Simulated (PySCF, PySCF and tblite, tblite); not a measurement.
**C₇H₁₃NO: a path driven as rotation about a bond, and NMR exchange**

Aim: the barrier and rate of rotation about a bond in C₇H₁₃NO (`C=CC(=O)N(C)C(C)C`), and what it does to NMR lines.

Computed with tblite 0.8.0 (tight binding) and PySCF 2.14.0 (DFT, with response routines of our own); each step states its level. Atoms count from 0 throughout.

## Step 1: The starting structure

22 atoms, charge 0, multiplicity 1; geometry from: force field or distance geometry start.

Bonds of the start (Å): C0–C1 1.35, C0–H10 1.07, C0–H9 1.09, C1–C2 1.48, C1–H11 1.08, C2–N4 1.40, C2–O3 1.23, C5–H12 1.09, C5–H13 1.09, C5–H14 1.09, C6–C7 1.52, C6–C8 1.52, C6–H15 1.11, C7–H16 1.10, C7–H17 1.10, C7–H18 1.10, C8–H19 1.09, C8–H20 1.11, C8–H21 1.09, N4–C5 1.47, N4–C6 1.47.

## Step 2: GFN2-xTB relaxation, start minimum

The job: settings as JSON, then the geometry in Å.

```
{"job": {"xc": "GFN2-xTB", "basis": "xTB", "kind": "relax"}, "charge": 0, "multiplicity": 1}
C      3.668400     0.037200     0.498700
C      2.467100    -0.513100     0.221200
C      1.220800     0.139700     0.673100
O      1.230700     0.945600     1.599100
N      0.045600    -0.218700     0.005600
C      0.023000    -0.892300    -1.299900
C     -1.231500     0.284000     0.537600
C     -2.372000    -0.718300     0.399200
C     -1.599000     1.627400    -0.075600
H      3.728900     0.990200     1.024900
H      4.580600    -0.450300     0.209600
H      2.409400    -1.482700    -0.257200
H      0.993900    -0.856000    -1.785400
H     -0.260500    -1.934500    -1.145700
H     -0.695400    -0.393200    -1.956700
H     -1.099600     0.446000     1.630300
H     -3.271600    -0.360200     0.918000
H     -2.650200    -0.892900    -0.653100
H     -2.103300    -1.687600     0.833400
H     -1.776400     1.546700    -1.147600
H     -2.516300     2.037600     0.388500
H     -0.803100     2.365000     0.069800
```

Command:

```sh
OMP_NUM_THREADS=1 python ens_run.py task.json out
```

The driver reads the study from task.json and runs its stages one after another.

Log:

```text
step      E/eV     max force
  0    -777.83890    1.338
  1    -777.89932    1.108
  2    -777.92183    0.371
  3    -777.93577    0.365
  4    -777.94808    0.257
  5    -777.95346    0.184
  6    -777.95965    0.193
  7    -777.96284    0.203
  8    -777.96486    0.098
  9    -777.96619    0.085
 10    -777.96747    0.094
 11    -777.96871    0.099
 12    -777.96977    0.070
 13    -777.97056    0.064
 14    -777.97124    0.061
 15    -777.97194    0.065
 16    -777.97257    0.061
 17    -777.97307    0.044
 18    -777.97357    0.060
 19    -777.97425    0.086
 20    -777.97520    0.092
 21    -777.97628    0.077
 22    -777.97728    0.076
 23    -777.97816    0.068
 24    -777.97905    0.077
 25    -777.97997    0.082
 26    -777.98078    0.065
 27    -777.98147    0.062
 28    -777.98213    0.059
 29    -777.98279    0.075
 30    -777.98346    0.078
 31    -777.98416    0.056
 32    -777.98499    0.066
 33    -777.98595    0.075
 34    -777.98684    0.062
 35    -777.98752    0.059
 36    -777.98816    0.048
 37    -777.98894    0.081
 38    -777.98998    0.105
 39    -777.99113    0.083
 40    -777.99205    0.048
 41    -777.99269    0.054
 42    -777.99320    0.062
 43    -777.99369    0.066
 44    -777.99408    0.039
 45    -777.99435    0.055
 46    -777.99458    0.033
 47    -777.99483    0.036
 48    -777.99500    0.042
 49    -777.99519    0.031
 50    -777.99532    0.022
 51    -777.99544    0.026
 52    -777.99558    0.034
 53    -777.99572    0.039
 54    -777.99588    0.032
 55    -777.99605    0.031
 56    -777.99623    0.030
 57    -777.99643    0.035
 58    -777.99661    0.029
 59    -777.99676    0.025
 60    -777.99688    0.024
 61    -777.99701    0.029
 62    -777.99714    0.031
 63    -777.99726    0.026
 64    -777.99739    0.027
 65    -777.99756    0.037
 66    -777.99780    0.046
 67    -777.99808    0.046
 68    -777.99834    0.030
 69    -777.99852    0.027
 70    -777.99864    0.025
 71    -777.99874    0.022
 72    -777.99884    0.021
 73    -777.99889    0.021
 74    -777.99894    0.019
 75    -777.99898    0.016
 76    -777.99901    0.014
 77    -777.99904    0.013
 78    -777.99907    0.015
 79    -777.99911    0.016
 80    -777.99915    0.014
 81    -777.99920    0.014
 82    -777.99923    0.012
 83    -777.99926    0.011
 84    -777.99929    0.011
 85    -777.99932    0.013
 86    -777.99936    0.018
 87    -777.99941    0.022
 88    -777.99948    0.022
 89    -777.99955    0.020
 90    -777.99961    0.020
 91    -777.99968    0.021
 92    -777.99976    0.019
 93    -777.99984    0.019
 94    -777.99992    0.017
 95    -777.99998    0.015
 96    -778.00004    0.015
 97    -778.00009    0.018
 98    -778.00014    0.017
 99    -778.00019    0.020
100    -778.00025    0.020
101    -778.00031    0.018
102    -778.00037    0.019
103    -778.00045    0.022
104    -778.00054    0.021
105    -778.00062    0.020
106    -778.00070    0.018
107    -778.00078    0.018
108    -778.00087    0.027
109    -778.00097    0.030
110    -778.00106    0.021
111    -778.00113    0.016
112    -778.00118    0.015
113    -778.00123    0.016
114    -778.00126    0.013
115    -778.00128    0.007
116    -778.00130    0.008
117    -778.00131    0.008
118    -778.00133    0.008
119    -778.00134    0.008
120    -778.00135    0.008
121    -778.00136    0.007
122    -778.00137    0.007
123    -778.00138    0.008
124    -778.00139    0.009
125    -778.00141    0.009
126    -778.00143    0.013
127    -778.00145    0.011
128    -778.00147    0.009
129    -778.00148    0.008
130    -778.00150    0.009
131    -778.00151    0.009
132    -778.00152    0.009
133    -778.00153    0.008
134    -778.00155    0.010
135    -778.00157    0.013
136    -778.00159    0.012
137    -778.00162    0.013
138    -778.00164    0.013
139    -778.00167    0.017
140    -778.00171    0.016
141    -778.00174    0.011
142    -778.00177    0.009
143    -778.00179    0.009
144    -778.00180    0.009
145    -778.00181    0.006
146    -778.00182    0.006
147    -778.00183    0.005
148    -778.00183    0.005
149    -778.00184    0.005
150    -778.00185    0.005
151    -778.00185    0.006
152    -778.00186    0.006
153    -778.00186    0.005
154    -778.00187    0.006
155    -778.00188    0.008
156    -778.00189    0.008
157    -778.00190    0.007
158    -778.00191    0.007
159    -778.00192    0.006
160    -778.00193    0.007
161    -778.00193    0.007
162    -778.00194    0.006
163    -778.00195    0.007
164    -778.00196    0.008
165    -778.00197    0.009
166    -778.00198    0.007
167    -778.00199    0.008
168    -778.00200    0.007
169    -778.00201    0.007
170    -778.00201    0.007
171    -778.00202    0.007
172    -778.00203    0.007
173    -778.00204    0.006
174    -778.00205    0.005
175    -778.00205    0.006
176    -778.00206    0.004
177    -778.00206    0.005
178    -778.00206    0.004
179    -778.00207    0.003
180    -778.00207    0.004
181    -778.00207    0.004
182    -778.00207    0.003
```

The energy fell by 0.163 eV, and the atoms moved 0.26 Å (root mean square).

## Step 3: Relaxed scan, rotation

The job: settings as JSON, then the geometry in Å.

```
{"job": {"xc": "GFN2-xTB", "basis": "xTB", "coordinate": [["t", [0, 1, 2, 3], 0.25], ["t", [0, 1, 2, 4], 0.25], ["t", [11, 1, 2, 3], 0.25], ["t", [11, 1, 2, 4], 0.25]], "kind": "drive"}, "charge": 0, "multiplicity": 1}
C      3.598074    -0.112990     0.546339
C      2.410521    -0.608487     0.237358
C      1.165376     0.012773     0.766112
O      1.149435     0.586575     1.842841
N      0.054962    -0.110577    -0.006513
C      0.085315    -0.688760    -1.329216
C     -1.213496     0.382997     0.514060
C     -2.267206    -0.722549     0.536482
C     -1.699174     1.611859    -0.254227
H      3.675586     0.772522     1.155490
H      4.517575    -0.561336     0.208968
H      2.311901    -1.503579    -0.358923
H      0.954492    -0.335244    -1.885057
H      0.106872    -1.782908    -1.292577
H     -0.806094    -0.385080    -1.872229
H     -0.991295     0.684383     1.543541
H     -3.151198    -0.370543     1.061282
H     -2.560954    -1.013785    -0.469550
H     -1.884132    -1.597311     1.056388
H     -1.977769     1.363002    -1.276357
H     -2.570600     2.030269     0.241944
H     -0.918603     2.368152    -0.278355
```

Log:

```text
point  coordinate     E/eV
  0     73.800     -777.99593
  1     88.800     -777.98363
  2    104.000     -777.99146
  3    118.900     -777.99078
  4    133.900     -777.99346
  5    148.800     -777.98137
  6    163.800     -777.96442
  7    178.900     -777.94854
  8    193.900     -777.93673
  9    208.800     -777.92114
 10    223.500     -777.88280
 11    238.400     -777.88942
```

The highest point is number 10, 2.6 kcal/mol above the first.

## Step 4: Nudged elastic band, leg 1

The job, as its differences from that of step 3:

```diff
@@ -1,2 +1,2 @@
-{"job": {"xc": "GFN2-xTB", "basis": "xTB", "coordinate": [["t", [0, 1, 2, 3], 0.25], ["t", [0, 1, 2, 4], 0.25], ["t", [11, 1, 2, 3], 0.25], ["t", [11, 1, 2, 4], 0.25]], "kind": "drive"}, "charge": 0, "multiplicity": 1}
+{"job": {"xc": "GFN2-xTB", "basis": "xTB", "kind": "neb"}, "charge": 0, "multiplicity": 1}
 C      3.598074    -0.112990     0.546339
```

Log:

```text
image   E - E0 / eV
  0       0.0000
  1       0.0101
  2       0.0263
  3       0.0129
  4       0.0093
  5       0.0128
  6       0.0001
```

The highest point is number 2, 0.6 kcal/mol above the first.

## Step 5: Saddle search, leg 1

The job: settings as JSON, then the geometry in Å.

```
{"job": {"xc": "GFN2-xTB", "basis": "xTB", "kind": "saddle"}, "charge": 0, "multiplicity": 1}
C      3.593956    -0.255908     0.726745
C      2.471136    -0.390174     0.035368
C      1.212462     0.203923     0.554478
O      1.210536     0.904958     1.554998
N      0.061023    -0.099148    -0.104003
C      0.011820    -0.790322    -1.370845
C     -1.192158     0.374339     0.473417
C     -2.248121    -0.726323     0.545818
C     -1.698591     1.601985    -0.281874
H      3.591142     0.300605     1.649572
H      4.527057    -0.685971     0.405796
H      2.448265    -0.951671    -0.883728
H      0.753972    -0.398528    -2.067822
H      0.170174    -1.865499    -1.246089
H     -0.966921    -0.639788    -1.819352
H     -0.932043     0.677136     1.493654
H     -3.095523    -0.362408     1.120904
H     -2.609062    -1.013903    -0.439408
H     -1.851164    -1.608103     1.042949
H     -1.964039     1.351841    -1.307211
H     -2.573901     2.012703     0.213532
H     -0.920021     2.360255    -0.296898
```

Log:

```text
step      E/eV     max force
  0    -777.97576   0.0410
  1    -777.98587   0.1182
  2    -777.98062   0.0409
  3    -777.98426   0.0348
  4    -777.98828   0.0625
  5    -777.99124   0.0768
  6    -777.99342   0.0531
  7    -777.99442   0.1094
  8    -777.99423   0.0214
  9    -777.99503   0.0356
 10    -777.99546   0.0417
 11    -777.99566   0.0090
 12    -777.99561   0.0239
 13    -777.99564   0.0176
 14    -777.99564   0.0054
 15    -777.99563   0.0037
lowest wavenumbers (cm-1): -48.1 57.8 60.4 152.1 178.0 189.4
```

Point group Cs; 1 imaginary mode, 48i cm⁻¹, carried by C0, H11, C1, H9. Steps downhill from it reached both ends.

## Step 6: Nudged elastic band, leg 2

The job: settings as JSON, then the geometry in Å.

```
{"job": {"xc": "GFN2-xTB", "basis": "xTB", "kind": "neb"}, "charge": 0, "multiplicity": 1}
C      3.491281    -0.659882     0.787632
C      2.483672    -0.217284     0.052870
C      1.197169     0.184492     0.685178
O      1.160321     0.644868     1.814510
N      0.079759     0.026165    -0.070603
C      0.096247    -0.622247    -1.360516
C     -1.190438     0.510018     0.454612
C     -2.130628    -0.641902     0.808743
C     -1.844764     1.497407    -0.509665
H      3.378540    -0.773665     1.853214
H      4.445680    -0.921891     0.362418
H      2.581935    -0.082386    -1.014313
H      0.443772     0.053717    -2.148779
H      0.738323    -1.503355    -1.340331
H     -0.910819    -0.946964    -1.610204
H     -0.925704     1.035659     1.378541
H     -3.004183    -0.252706     1.324630
H     -2.469035    -1.172462    -0.079134
H     -1.625668    -1.345335     1.466094
H     -2.174257     1.004985    -1.421932
H     -2.711632     1.948518    -0.034410
H     -1.145504     2.287825    -0.771622
```

Log:

```text
image   E - E0 / eV
  0       0.0000
  1       0.0216
  2       0.0532
  3       0.0771
  4       0.0789
  5       0.0446
  6       0.0285
```

The highest point is number 4, 1.8 kcal/mol above the first.

## Step 7: Saddle search, leg 2

The job: settings as JSON, then the geometry in Å.

```
{"job": {"xc": "GFN2-xTB", "basis": "xTB", "kind": "saddle"}, "charge": 0, "multiplicity": 1}
C      3.039304    -1.069103     0.323046
C      2.608571     0.180370     0.261398
C      1.235937     0.651243     0.601755
O      1.125885     1.519895     1.453699
N      0.159879     0.086278     0.000821
C      0.224454    -0.749262    -1.174359
C     -1.162547     0.539644     0.425403
C     -2.042484    -0.632348     0.859572
C     -1.846583     1.382703    -0.648927
H      2.380726    -1.901575     0.511954
H      4.082541    -1.309536     0.198005
H      3.310217     0.995216     0.139696
H     -0.020367    -0.173911    -2.072485
H      1.220128    -1.162007    -1.296914
H     -0.487475    -1.569593    -1.082488
H     -0.969460     1.174337     1.296759
H     -2.889457    -0.254670     1.426108
H     -2.428705    -1.182633     0.004146
H     -1.481462    -1.312687     1.495907
H     -2.100559     0.783336    -1.520483
H     -2.763013     1.806250    -0.247318
H     -1.195530     2.198052    -0.955294
```

Log:

```text
step      E/eV     max force
  0    -777.92315   0.0544
  1    -777.93764   0.1433
  2    -777.92810   0.0571
  3    -777.93309   0.0441
  4    -777.93912   0.0674
  5    -777.94461   0.0952
  6    -777.94902   0.0819
  7    -777.95272   0.1600
  8    -777.95070   0.0487
  9    -777.95220   0.0602
 10    -777.95364   0.0420
 11    -777.95487   0.0505
 12    -777.95577   0.0837
 13    -777.95656   0.0779
 14    -777.95718   0.1291
 15    -777.95667   0.1630
 16    -777.95733   0.0670
 17    -777.95730   0.1232
 18    -777.95773   0.0348
 19    -777.95814   0.0408
 20    -777.95822   0.0718
 21    -777.95877   0.0398
 22    -777.95906   0.0633
 23    -777.95846   0.1191
 24    -777.95940   0.0222
 25    -777.95926   0.0178
 26    -777.95956   0.0480
 27    -777.95931   0.0114
 28    -777.95956   0.0137
 29    -777.95962   0.0457
 30    -777.95965   0.0070
 31    -777.95978   0.0036
lowest wavenumbers (cm-1): -71.4 4.0 58.2 75.1 172.7 208.0
```

Point group C1; 1 imaginary mode, 71i cm⁻¹, carried by H14, H12, H13, C0. Steps downhill from it reached both ends.

## Step 8: Shieldings, start: PBE0/pcSseg-1 in methanol

The job: settings as JSON, then the geometry in Å.

```
{"job": {"kind": "nmr", "xc": "PBE0", "basis": "pcSseg-1", "solvent": "methanol", "pop": false}, "charge": 0, "multiplicity": 1}
C      3.598074    -0.112990     0.546339
C      2.410521    -0.608487     0.237358
C      1.165376     0.012773     0.766112
O      1.149435     0.586575     1.842841
N      0.054962    -0.110577    -0.006513
C      0.085315    -0.688760    -1.329216
C     -1.213496     0.382997     0.514060
C     -2.267206    -0.722549     0.536482
C     -1.699174     1.611859    -0.254227
H      3.675586     0.772522     1.155490
H      4.517575    -0.561336     0.208968
H      2.311901    -1.503579    -0.358923
H      0.954492    -0.335244    -1.885057
H      0.106872    -1.782908    -1.292577
H     -0.806094    -0.385080    -1.872229
H     -0.991295     0.684383     1.543541
H     -3.151198    -0.370543     1.061282
H     -2.560954    -1.013785    -0.469550
H     -1.884132    -1.597311     1.056388
H     -1.977769     1.363002    -1.276357
H     -2.570600     2.030269     0.241944
H     -0.918603     2.368152    -0.278355
```

Log:

```text
coarse grid: 17816 points
cycle   1  E = -403.8094880275  dE =  1.194e+00  |g| = 8.649e-01  |ddm| = 4.046e+00
cycle   2  E = -403.4497869142  dE =  3.597e-01  |g| = 1.616e+00  |ddm| = 2.112e+00
cycle   3  E = -403.9484689035  dE = -4.987e-01  |g| = 2.127e-01  |ddm| = 1.581e+00
cycle   4  E = -403.9580647284  dE = -9.596e-03  |g| = 6.625e-02  |ddm| = 2.088e-01
cycle   5  E = -403.9588721737  dE = -8.074e-04  |g| = 2.605e-02  |ddm| = 5.970e-02
cycle   6  E = -403.9590178138  dE = -1.456e-04  |g| = 5.062e-03  |ddm| = 2.105e-02
cycle   7  E = -403.9590225661  dE = -4.752e-06  |g| = 1.532e-03  |ddm| = 4.094e-03
final grid: 170496 points
cycle   8  E = -404.0231418164  dE = -5.954e-05  |g| = 1.404e-02  |ddm| = 4.740e-02
cycle   9  E = -404.0230683088  dE =  7.351e-05  |g| = 2.406e-02  |ddm| = 2.935e-02
cycle  10  E = -404.0231828329  dE = -1.145e-04  |g| = 3.382e-03  |ddm| = 2.004e-02
cycle  11  E = -404.0231851508  dE = -2.318e-06  |g| = 3.291e-04  |ddm| = 2.376e-03
cycle  12  E = -404.0231851685  dE = -1.773e-08  |g| = 1.576e-04  |ddm| = 4.043e-04
cycle  13  E = -404.0231851735  dE = -4.977e-09  |g| = 4.256e-05  |ddm| = 1.643e-04
cycle  14  E = -404.0231851738  dE = -3.472e-10  |g| = 1.243e-05  |ddm| = 3.704e-05
converged SCF energy = -404.0231851738

GIAO shielding tensors (ppm)
atom      isotropic    diamagn.    paramagn.     s11        s22        s33       span
  0 C       50.574     252.013    -201.439    -70.523     48.171    174.074    244.597
  1 C       46.900     258.743    -211.843    -73.541     58.807    155.435    228.977
  2 C       15.566     247.543    -231.978    -61.121     18.277     89.541    150.661
  3 O      -16.344     406.058    -422.402   -274.413   -118.031    343.413    617.825
  4 N      120.057     337.193    -217.136    -10.243    160.734    209.681    219.923
  5 C      157.307     248.965     -91.658    141.817    149.286    180.819     39.002
  6 C      141.371     243.982    -102.612    110.909    149.552    163.652     52.743
  7 C      166.020     248.521     -82.501    147.440    160.921    189.699     42.259
  8 C      166.696     248.735     -82.039    146.054    163.345    190.689     44.634
  9 H       25.092      30.744      -5.652     21.029     24.581     29.666      8.637
 10 H       25.424      27.086      -1.662     22.583     24.975     28.713      6.130
 11 H       24.744      32.298      -7.554     21.228     22.768     30.237      9.009
 12 H       28.739      32.160      -3.420     24.394     27.369     34.456     10.062
 13 H       28.637      31.767      -3.130     24.989     25.461     35.460     10.470
 14 H       28.658      32.613      -3.954     23.654     29.339     32.982      9.328
 15 H       26.579      34.221      -7.642     22.068     26.563     31.107      9.039
 16 H       30.525      29.649       0.876     26.132     27.841     37.603     11.471
 17 H       30.403      31.258      -0.855     26.749     29.649     34.810      8.061
 18 H       30.719      31.343      -0.624     26.400     28.297     37.461     11.061
 19 H       30.349      31.503      -1.154     26.540     29.712     34.795      8.255
 20 H       30.618      29.944       0.674     26.346     27.800     37.709     11.362
 21 H       30.852      31.878      -1.026     26.211     28.846     37.500     11.289
```

Run time: 64 s. Hardware: 1 thread of Arm Neoverse N1, shared host; peak memory 1.2 GiB.

Key values: HOMO -6.89 eV, LUMO -0.87 eV; dipole 5.03 D.

(Part 1 of 2 ends here.)
